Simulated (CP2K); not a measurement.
# SnH2ClO (SMILES [OH][SnH][Cl]), step by step

Aim: a structure relaxation (PM3), then the harmonic vibrations of SnH2ClO. 

The calculation is run with CP2K 2026.2.

**1. The molecule**

SnH2ClO: 5 atoms, total charge 0, spin state doublet. As SMILES, `[OH][SnH][Cl]`. All atoms were displaced at random from a relaxed shape. The run starts from this shape.

Bond lengths: O1–Sn2 1.938 Å, Sn2–Cl3 2.341 Å, O1–H4 0.933 Å, Sn2–H5 1.709 Å. Angles: O1–Sn2–Cl3 105.0°, O1–Sn2–H5 102.7°, Cl3–Sn2–H5 107.6°, Sn2–O1–H4 115.2°.

**2. A geometry optimisation at PM3 (run 1)**

qs.inp reads:

```
&GLOBAL
  PROJECT qs
  RUN_TYPE GEO_OPT
  PRINT_LEVEL LOW
&END GLOBAL

&FORCE_EVAL
  METHOD Quickstep
  &DFT
    MULTIPLICITY 2
    LSD T
    &QS
      METHOD PM3
      EPS_DEFAULT 1.0E-10
      &SE
        &COULOMB
          CUTOFF [angstrom] 50
          RC_RANGE [angstrom] 0
        &END COULOMB
        &EXCHANGE
          CUTOFF [angstrom] 50
          RC_RANGE [angstrom] 0
        &END EXCHANGE
      &END SE
    &END QS
    &POISSON
      PERIODIC NONE
      POISSON_SOLVER ANALYTIC
    &END POISSON
    &SCF
      SCF_GUESS ATOMIC
      EPS_SCF 1.0E-07
      MAX_SCF 100
      ADDED_MOS 2
      &DIAGONALIZATION
        ALGORITHM STANDARD
      &END DIAGONALIZATION
      &MIXING
        METHOD DIRECT_P_MIXING
        ALPHA 0.4
      &END MIXING
    &END SCF
    &PRINT
      &MOMENTS
        PERIODIC F
        REFERENCE COM
        MAX_MOMENT 1
      &END MOMENTS
      &MULLIKEN OFF
      &END MULLIKEN
      &HIRSHFELD OFF
      &END HIRSHFELD
    &END PRINT
  &END DFT
  &SUBSYS
    &CELL
      ABC 10.9 11 9.8
      PERIODIC NONE
    &END CELL
    &COORD
      UNIT bohr
      O     -2.4121938     0.0944750    -0.8994095
      Sn     1.2477843     0.1940900    -0.8614921
      Cl     2.4220733    -2.3161787     2.5863680
      H     -3.1231088    -1.4978177    -0.6409875
      H      1.8671874     3.2672892    -0.0859429
    &END COORD
    &TOPOLOGY
      &CENTER_COORDINATES
      &END CENTER_COORDINATES
    &END TOPOLOGY
  &END SUBSYS
&END FORCE_EVAL

&MOTION
  &GEO_OPT
    OPTIMIZER LBFGS
    MAX_ITER 100
    MAX_FORCE 1.0E-04
    RMS_FORCE 6.7E-05
  &END GEO_OPT
  &PRINT
    &TRAJECTORY
      &EACH
        GEO_OPT 1
      &END EACH
    &END TRAJECTORY
    &FORCES ON
      &EACH
        GEO_OPT 1
      &END EACH
    &END FORCES
    &RESTART OFF
    &END RESTART
    &RESTART_HISTORY OFF
    &END RESTART_HISTORY
  &END PRINT
&END MOTION
```

Launch:

```console
$ OMP_NUM_THREADS=1 cp2k.psmp qs.inp > qs.out
```

Log:

```text
CP2K| version string:                                       CP2K version 2026.2
 CP2K| Input file name                                                    qs.inp

 GLOBAL| Basis set file name                                           BASIS_SET
 GLOBAL| Potential file name                                           POTENTIAL
 GLOBAL| Coordinate file name                                      __STD_INPUT__
 GLOBAL| Method name                                                        CP2K
 GLOBAL| Project name                                                         qs
 GLOBAL| Run type                                                        GEO_OPT
 GLOBAL| FFT library                                                       FFTW3
 GLOBAL| Diagonalization library                                       ScaLAPACK
 GLOBAL| Global print level                                                  LOW
 GLOBAL| Total number of message passing processes                             1
 GLOBAL| Number of threads for this process                                    1
 GLOBAL| CPU model name                                 Intel(R) Xeon(R) 6975P-C

 GENERATE|  Preliminary Number of Bonds generated:                             0
 GENERATE|  Achieved consistency in connectivity generation.

                                   2008 - 2015

 SEMIEMPIRICAL|                             Coulomb Integral cutoff/taper values
 SEMIEMPIRICAL| Cutoff [a.u.]                                             94.486
 SEMIEMPIRICAL| Taper  [a.u.]                                             94.486
 SEMIEMPIRICAL| Range  [a.u.]                                              0.000

 SEMIEMPIRICAL|                            Exchange Integral cutoff/taper values
 SEMIEMPIRICAL| Cutoff [a.u.]                                             94.486
 SEMIEMPIRICAL| Taper  [a.u.]                                             94.486
 SEMIEMPIRICAL| Range  [a.u.]                                              0.000

 TOTAL NUMBERS AND MAXIMUM NUMBERS

  Total number of            - Atomic kinds:                                   4
                             - Atoms:                                          5
                             - Shell sets:                                     8
                             - Shells:                                         8
                             - Primitive Cartesian functions:                 48
                             - Cartesian basis functions:                     14
                             - Spherical basis functions:                     14

  Maximum angular momentum of the orbital basis functions:                     1

 SCF PARAMETERS         Density guess:                                    ATOMIC
                        --------------------------------------------------------
                        max_scf:                                             100
                        max_scf_history:                                       0
                        max_diis:                                              4
                        --------------------------------------------------------
                        eps_scf:                                        1.00E-07
                        eps_scf_history:                                0.00E+00
                        eps_diis:                                       1.00E-01
                        eps_eigval:                                     1.00E-05
                        --------------------------------------------------------
                        level_shift [a.u.]:                             0.000000
                        added MOs                                         2    2
                        --------------------------------------------------------
                        Mixing method:                           DIRECT_P_MIXING
                        --------------------------------------------------------
                        No outer SCF

 *******************************************************************************
 ***                     STARTING GEOMETRY OPTIMIZATION                      ***
 ***                                 L-BFGS                                  ***
 *******************************************************************************

 L-BFGS| RUNNING THE L-BFGS-B CODE
 L-BFGS| Machine precision = 2.220D-16

 L-BFGS| N =           15    M =            5
 L-BFGS| This problem is unconstrained.

 L-BFGS| At X0         0 variables are exactly at the bounds

 --------------------------
 OPTIMIZATION STEP:      1
 --------------------------

 Extrapolation method: initial_guess

 Spin 1

 Number of electrons:                                                         10
 Number of occupied orbitals:                                                 10
 Number of molecular orbitals:                                                12

 Spin 2

 Number of electrons:                                                          9
 Number of occupied orbitals:                                                  9
 Number of molecular orbitals:                                                11

 Number of orbital functions:                                                 14
 Number of independent orbital functions:                                     14

 SCF WAVEFUNCTION OPTIMIZATION

[... 58 lines left out ...]
 SE_DIPOLE| Moment [Debye]         -0.13638213      -0.41355694       3.25526468
[... 68 lines left out ...]
 SE_DIPOLE| Moment [Debye]         -1.35595274      -2.44003472       3.64579655
[... 66 lines left out ...]
 SE_DIPOLE| Moment [Debye]         -0.19913635      -0.51117918       3.26528558
[... 24 lines left out ...]
 OPT| Maximum gradient is converged                                           NO
[... 75 lines left out ...]
 SE_DIPOLE| Moment [a.u.]          -0.07411574      -0.23605134       1.29174477
[... 24 lines left out ...]
 OPT| Convergence limit for maximum gradient                        0.0001000000
[... 67 lines left out ...]
 SE_DIPOLE| Dipole type                                             non-periodic
[... 22 lines left out ...]
 OPT| RMS step size is converged                                              NO
[... 70 lines left out ...]
  Heat of formation [kcal/mol]:                               -57.54543423709379
[... 23 lines left out ...]
 OPT| Convergence limit for RMS step size                           0.0015000000
[... 67 lines left out ...]
  Total energy [eV]:                                         -723.55763743527837
[... 23 lines left out ...]
 OPT| Maximum step size is converged                                          NO
[... 75 lines left out ...]
  *** SCF run converged in    34 steps ***
[... 29 lines left out ...]
 OPT| Convergence limit for maximum step size                       0.0030000000
[... 39 lines left out ...]
  Step     Update method      Time    Convergence         Total energy    Change
[... 46 lines left out ...]
 OPT| Total energy [hartree]                                      -26.5903111138
[... 18 lines left out ...]
 OPT| RMS gradient is converged                                               NO
[... 62 lines left out ...]
 SE_DIPOLE| Derivative [a.u.]       0.00000000       0.00000000       0.00000000
[... 26 lines left out ...]
 OPT| Convergence limit for RMS gradient                            0.0000670000
[... 63 lines left out ...]
 SE_DIPOLE| Moment [Debye]          0.05481180      -0.82952809       3.10394674
[... 60 lines left out ...]
 SE_DIPOLE| Moment [Debye]          0.06587740      -0.83143756       3.11361053
[... 24 lines left out ...]
 OPT| Maximum gradient is converged                                           NO
[... 64 lines left out ...]
 SE_DIPOLE| Moment [a.u.]           0.02944865      -0.32851786       1.22417173
[... 24 lines left out ...]
 OPT| Convergence limit for maximum gradient                        0.0001000000
[... 63 lines left out ...]
 SE_DIPOLE| Dipole type                                             non-periodic
[... 22 lines left out ...]
 OPT| RMS step size is converged                                             YES
[... 65 lines left out ...]
  Heat of formation [kcal/mol]:                               -57.63526120640182
[... 23 lines left out ...]
 OPT| Convergence limit for RMS step size                           0.0015000000
[... 74 lines left out ...]
  Total energy [eV]:                                         -723.56036394795456
[... 23 lines left out ...]
 OPT| Maximum step size is converged                                          NO
[... 58 lines left out ...]
  *** SCF run converged in    17 steps ***
[... 29 lines left out ...]
 OPT| Convergence limit for maximum step size                       0.0030000000
[... 39 lines left out ...]
  Step     Update method      Time    Convergence         Total energy    Change
[... 44 lines left out ...]
 OPT| Total energy [hartree]                                      -26.5903599808
[... 18 lines left out ...]
 OPT| RMS gradient is converged                                               NO
[... 74 lines left out ...]
 SE_DIPOLE| Derivative [a.u.]       0.00000000       0.00000000       0.00000000
[... 26 lines left out ...]
 OPT| Convergence limit for RMS gradient                            0.0000670000
[... 62 lines left out ...]
 SE_DIPOLE| Moment [Debye]          0.11138760      -0.79980881       3.17361076
[... 24 lines left out ...]
 OPT| Maximum gradient is converged                                           NO
[... 72 lines left out ...]
 SE_DIPOLE| Moment [a.u.]           0.04451796      -0.31501310       1.24827291
[... 24 lines left out ...]
 OPT| Convergence limit for maximum gradient                        0.0001000000
[... 74 lines left out ...]
 SE_DIPOLE| Dipole type                                             non-periodic
[... 22 lines left out ...]
 OPT| RMS step size is converged                                             YES
[... 1 line left out ...]
 OPT| Maximum gradient                                              0.0000931087
 OPT| Convergence limit for maximum gradient                        0.0001000000
 OPT| Maximum gradient is converged                                          YES
 OPT|
 OPT| RMS gradient                                                  0.0000532521
 OPT| Convergence limit for RMS gradient                            0.0000670000
 OPT| RMS gradient is converged                                              YES
 OPT| **************************************************************************
 OPT| Estimated peak process memory after this step [MiB]                    185

 *******************************************************************************
 ***                    GEOMETRY OPTIMIZATION COMPLETED                      ***
 *******************************************************************************

 write_final_structure: Optimization converged, writing XYZ file gladly:
  qs-FINAL-1_19.xyz

 write_final_structure: Optimization converged, writing CIF file gladly:
  qs-FINAL-1_19.cif

 write_final_structure: Done!

                    Reevaluating energy at the minimum

 Extrapolation method: ASPC

 Spin 1

 Number of electrons:                                                         10
 Number of occupied orbitals:                                                 10
 Number of molecular orbitals:                                                12

 Spin 2

 Number of electrons:                                                          9
 Number of occupied orbitals:                                                  9
 Number of molecular orbitals:                                                11

 Number of orbital functions:                                                 14
 Number of independent orbital functions:                                     14

 SCF WAVEFUNCTION OPTIMIZATION

  Step     Update method      Time    Convergence         Total energy    Change
  ------------------------------------------------------------------------------
     1 P_Mix/Diag. 0.40E+00    0.0     0.00012607       -26.5903623976 -2.66E+01
     2 P_Mix/Diag. 0.40E+00    0.0     0.00010381       -26.5903624499 -5.23E-08
     3 DIIS/Diag.  0.15E-04    0.0     0.00018559       -26.5903624944 -4.44E-08
     4 DIIS/Diag.  0.50E-05    0.0     0.00001227       -26.5903626271 -1.33E-07
     5 DIIS/Diag.  0.85E-05    0.0     0.00003455       -26.5903626257  1.34E-09
     6 DIIS/Diag.  0.17E-05    0.0     0.00001446       -26.5903626282 -2.48E-09
     7 DIIS/Diag.  0.10E-05    0.0     0.00000331       -26.5903626284 -1.57E-10
     8 DIIS/Diag.  0.89E-06    0.0     0.00000409       -26.5903626284 -3.43E-11
     9 DIIS/Diag.  0.55E-06    0.0     0.00000115       -26.5903626284 -1.59E-11
    10 DIIS/Diag.  0.46E-06    0.0     0.00000056       -26.5903626284 -3.15E-12
    11 DIIS/Diag.  0.48E-06    0.0     0.00000352       -26.5903626284  4.19E-13
    12 DIIS/Diag.  0.19E-06    0.0     0.00000189       -26.5903626284 -5.93E-12
    13 DIIS/Diag.  0.34E-06    0.0     0.00000052       -26.5903626284  2.29E-12
    14 DIIS/Diag.  0.30E-06    0.0     0.00000039       -26.5903626284 -9.17E-13
    15 DIIS/Diag.  0.27E-06    0.0     0.00000053       -26.5903626284 -6.36E-13
    16 DIIS/Diag.  0.23E-06    0.0     0.00000011       -26.5903626284 -7.18E-13
    17 DIIS/Diag.  0.24E-06    0.0     0.00000028       -26.5903626284  6.39E-14
    18 DIIS/Diag.  0.21E-06    0.0     0.00000023       -26.5903626284 -3.55E-13
    19 DIIS/Diag.  0.20E-06    0.0     0.00000020       -26.5903626284 -2.56E-13
    20 DIIS/Diag.  0.18E-06    0.0     0.00000013       -26.5903626284 -2.20E-13
    21 DIIS/Diag.  0.17E-06    0.0     0.00000017       -26.5903626284 -1.31E-13
    22 DIIS/Diag.  0.16E-06    0.0     0.00000015       -26.5903626284 -1.60E-13
    23 DIIS/Diag.  0.15E-06    0.0     0.00000014       -26.5903626284 -1.28E-13
    24 DIIS/Diag.  0.14E-06    0.0     0.00000012       -26.5903626284 -9.95E-14
    25 DIIS/Diag.  0.13E-06    0.0     0.00000012       -26.5903626284 -9.95E-14
    26 DIIS/Diag.  0.12E-06    0.0     0.00000011       -26.5903626284 -8.53E-14
    27 DIIS/Diag.  0.11E-06    0.0     0.00000010       -26.5903626284 -8.53E-14
    28 DIIS/Diag.  0.10E-06    0.0     0.00000010       -26.5903626284 -4.26E-14

  *** SCF run converged in    28 steps ***

  Core-core repulsion energy [eV]:                            693.91491446625537
  Core Hamiltonian energy [eV]:                             -1145.48476363249642
  Two-electron integral energy [eV]:                         -543.98143040152968
  Electronic energy [eV]:                                   -1417.47547883326138

  Total energy [eV]:                                         -723.56056436700590

  Atomic reference energy [eV]:                               721.06102410023334
  Heat of formation [kcal/mol]:                               -57.64077244653576

 SE_DIPOLE| Dipole type                                             non-periodic
 SE_DIPOLE| Moment [a.u.]           0.04496081      -0.31527199       1.24779161
 SE_DIPOLE| Moment [Debye]          0.11427897      -0.80134138       3.17156962
 SE_DIPOLE| Derivative [a.u.]       0.00000000       0.00000000       0.00000000

 ENERGY| Total FORCE_EVAL ( QS ) energy [hartree]            -26.590362628421474

 MEMORY| Estimated peak process memory [MiB]                                 185

 -------------------------------------------------------------------------------
 -                                                                             -
 -                                T I M I N G                                  -
 -                                                                             -
 -------------------------------------------------------------------------------
 SUBROUTINE                       CALLS  ASD         SELF TIME        TOTAL TIME
                                MAXIMUM       AVERAGE  MAXIMUM  AVERAGE  MAXIMUM
 CP2K                                 1  1.0    0.003    0.003    1.070    1.070
 cp_geo_opt                           1  2.0    0.000    0.000    1.064    1.064
 geoopt_lbfgs                         1  3.0    0.000    0.000    1.064    1.064
 cp_eval_at                          23  5.0    0.003    0.003    1.058    1.058
 qs_energies                         23  6.9    0.001    0.001    1.030    1.030
 cp_opt_gopt_step                    19  4.0    0.002    0.002    1.013    1.013
 qs_forces                           22  6.0    0.001    0.001    1.005    1.005
 scf_env_do_scf                      23  7.9    0.001    0.001    0.984    0.984
 scf_env_do_scf_inner_loop          546  8.9    0.021    0.021    0.983    0.983
 qs_scf_new_mos                     546  9.9    0.005    0.005    0.757    0.757
 calculate_dm_sparse               1136 10.9    0.003    0.003    0.485    0.485
 cp_dbcsr_plus_fm_fm_t             1136 11.9    0.007    0.007    0.480    0.480
 dbcsr_multiply_generic            1136 12.9    0.023    0.023    0.358    0.358
 make_m2s                          2272 13.9    0.014    0.014    0.205    0.205
 rebuild_ks_matrix                  568 10.8    0.001    0.001    0.172    0.172
 -------------------------------------------------------------------------------

 -------------------------------------------------------------------------------
```

It took 1.9 s on 1 thread of Intel Xeon 6975P-C (Granite Rapids), shared host; peak memory 0.18 GiB.

The path in brief:

| step | energy from the first frame kept (eV) | largest force (eV/Å) |
| --- | --- | --- |
| 1 | 0.0000 | 0.6993 |
| 2 | -0.0107 | 0.4327 |
| 3 | -0.0225 | 0.4653 |
| 4 | -0.0393 | 0.3712 |
| 5 | -0.0405 | 0.4419 |
| 6 | -0.0418 | 0.0799 |
| 7 | -0.0420 | 0.0637 |
| 8 | -0.0430 | 0.0853 |
| 9 | -0.0431 | 0.0498 |
| 10 | -0.0431 | 0.0234 |
| 11 | -0.0431 | 0.0160 |
| 12 | -0.0432 | 0.0138 |
| 13 | -0.0432 | 0.0249 |
| 14 | -0.0433 | 0.0287 |
| 15 | -0.0433 | 0.0494 |
| 16 | -0.0434 | 0.0129 |
| 17 | -0.0434 | 0.0087 |
| 18 | -0.0434 | 0.0055 |
| 19 | -0.0434 | 0.0055 |
| 20 | -0.0434 | 0.0055 |

After the run. Bond lengths: O1–Sn2 1.942 Å, Sn2–Cl3 2.353 Å, O1–H4 0.939 Å, Sn2–H5 1.683 Å. Angles: O1–Sn2–Cl3 104.3°, O1–Sn2–H5 108.0°, Cl3–Sn2–H5 110.7°, Sn2–O1–H4 126.0°.

[end of part 1 of 2]
